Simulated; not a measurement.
# CH5Al (SMILES [CH3][AlH2]) at BLYP/STO-3G

Aim: the electronic atomisation energy of CH5Al at BLYP/STO-3G, from 4 runs. 

The calculation is run with an electronic-structure code.

43 further runs of the same task are left out: 1 that didn't finish, 42 set aside as unsound or not needed.

### 1 The system as given

CH5Al: 7 atoms, total charge 0, spin state singlet. SMILES: `[CH3][AlH2]`. The coordinates come from a PBE0-D4/def2-TZVP relaxation.

Bond lengths: C1–Al2 1.950 Å, C1–H3 1.093 Å, C1–H4 1.097 Å, C1–H5 1.093 Å, Al2–H6 1.590 Å, Al2–H7 1.590 Å. Angles: C1–Al2–H6 120.6°, C1–Al2–H7 120.6°, Al2–C1–H3 112.6°, Al2–C1–H4 109.5°, Al2–C1–H5 112.5°, H6–Al2–H7 118.8°, H3–C1–H4 106.7°, H3–C1–H5 108.6°, H4–C1–H5 106.6°.

### 2 A single-point energy at BLYP/STO-3G

job.yaml reads:

```yaml
crystal:
  periodic: [false, false, false]
  atoms:
    - symbol: C
      position_ang: [-0.448500, -0.695600, -0.355500]
    - symbol: Al
      position_ang: [0.562900, 0.778300, 0.424700]
    - symbol: H
      position_ang: [-1.063100, -1.219600, 0.380800]
    - symbol: H
      position_ang: [-1.134400, -0.306400, -1.118200]
    - symbol: H
      position_ang: [0.193400, -1.425500, -0.855600]
    - symbol: H
      position_ang: [0.016000, 1.549300, 1.703400]
    - symbol: H
      position_ang: [1.934800, 1.251600, -0.225400]
basis:
  gaussian:
    orbitals: STO-3G
hamiltonian:
  xc: {name: BLYP}
accuracy: high
```

On the command line:

```sh
$ dft run job.yaml --threads 1 --pin off --max-ram 2610MiB --events-out events.jsonl --progress --plain --runs-dir runs
```

The program printed:

```text
Warning: RAYON_NUM_THREADS=1 ignored (pool sized by the plan → 1); use --threads N
Functional definition: BLYP
  name "BLYP"
  parameter beta = 0.0042
  parameter a = 0.04918
  parameter b = 0.132
  parameter c = 0.2533
  parameter d = 0.349
  exchange = b88_x(beta = beta)
  correlation = lyp_c(a = a, b = b, c = c, d = d)
335 factors; integrals over basis functions are off by at most 2.0e-8 eV
mean field evaluation 1: about -7619.0514 eV, gradient 2.5e1 eV
mean field evaluation 2: about -7619.2031 eV, gradient 2.4e1 eV
mean field evaluation 4: about -7621.0542 eV, gradient 6.2e-1 eV
mean field evaluation 8: about -7620.9779 eV, gradient 4.6e-3 eV
mean field evaluation 16: about -7620.9779 eV, gradient 3.3e-9 eV
mean field -7620.97790597 eV, -280.0657723601 hartree, gradient 4.8e-9 eV, S^2 0.000000; 0 other end points of the search recorded, 0 dependent functions left out
reference -7620.97794644 eV, -280.0657738474 hartree; 12, 12 occupied and 7, 7 virtual orbitals, 335 factors
Total energy: -7620.97794644 eV, -280.0657738474 hartree
```

Wall time 1.2 s (1 thread of Arm Neoverse V1, shared host); peak memory 0.097 GiB.

### 3 The Al atom, same level

job.yaml reads:

```yaml
crystal:
  periodic: [false, false, false]
  atoms:
    - {symbol: Al, position_ang: [0.000000, 0.000000, 0.000000]}
basis:
  gaussian:
    orbitals: STO-3G
magnetization:
  spin_polarized: true
  initial_magnetization: 1
hamiltonian:
  xc: {name: BLYP}
accuracy: high
```

Run the same way, it converges to -239.29454 Eh (log not shown).

### 4 The C atom, same level

job.yaml reads:

```yaml
crystal:
  periodic: [false, false, false]
  atoms:
    - {symbol: C, position_ang: [0.000000, 0.000000, 0.000000]}
basis:
  gaussian:
    orbitals: STO-3G
magnetization:
  spin_polarized: true
  initial_magnetization: 2
hamiltonian:
  xc: {name: BLYP}
accuracy: high
```

Run the same way, it converges to -37.33296 Eh (log not shown).

### 5 The H atom at the same level

job.yaml reads:

```yaml
basis:
  gaussian:
    orbitals: STO-3G
crystal:
  periodic: [false, false, false]
  atoms:
    - {symbol: H, position_ang: [0.000000, 0.000000, 0.000000]}
accuracy: high
hamiltonian:
  xc: {name: BLYP}
magnetization:
  spin_polarized: true
  initial_magnetization: 1
```

Run the same way, it converges to -0.46274 Eh (log not shown).

### 6 Summary of results

At BLYP/STO-3G:

| quantity | value |
| --- | --- |
| molecule: total energy | -280.06577 Eh |
| Al atom: total energy | -239.29454 Eh |
| Al atom: ⟨S²⟩ | 0.750 |
| C atom: total energy | -37.33296 Eh |
| C atom: ⟨S²⟩ | 2.000 |
| H atom: total energy | -0.46274 Eh |
| H atom: ⟨S²⟩ | 0.750 |
| electronic atomisation energy | 30.601 eV |

Taking the molecule apart into free atoms costs 30.60 eV (2953 kJ/mol), before zero-point energy and without spin-orbit coupling. In a minimal basis such a difference can be off by several eV, whatever the method.
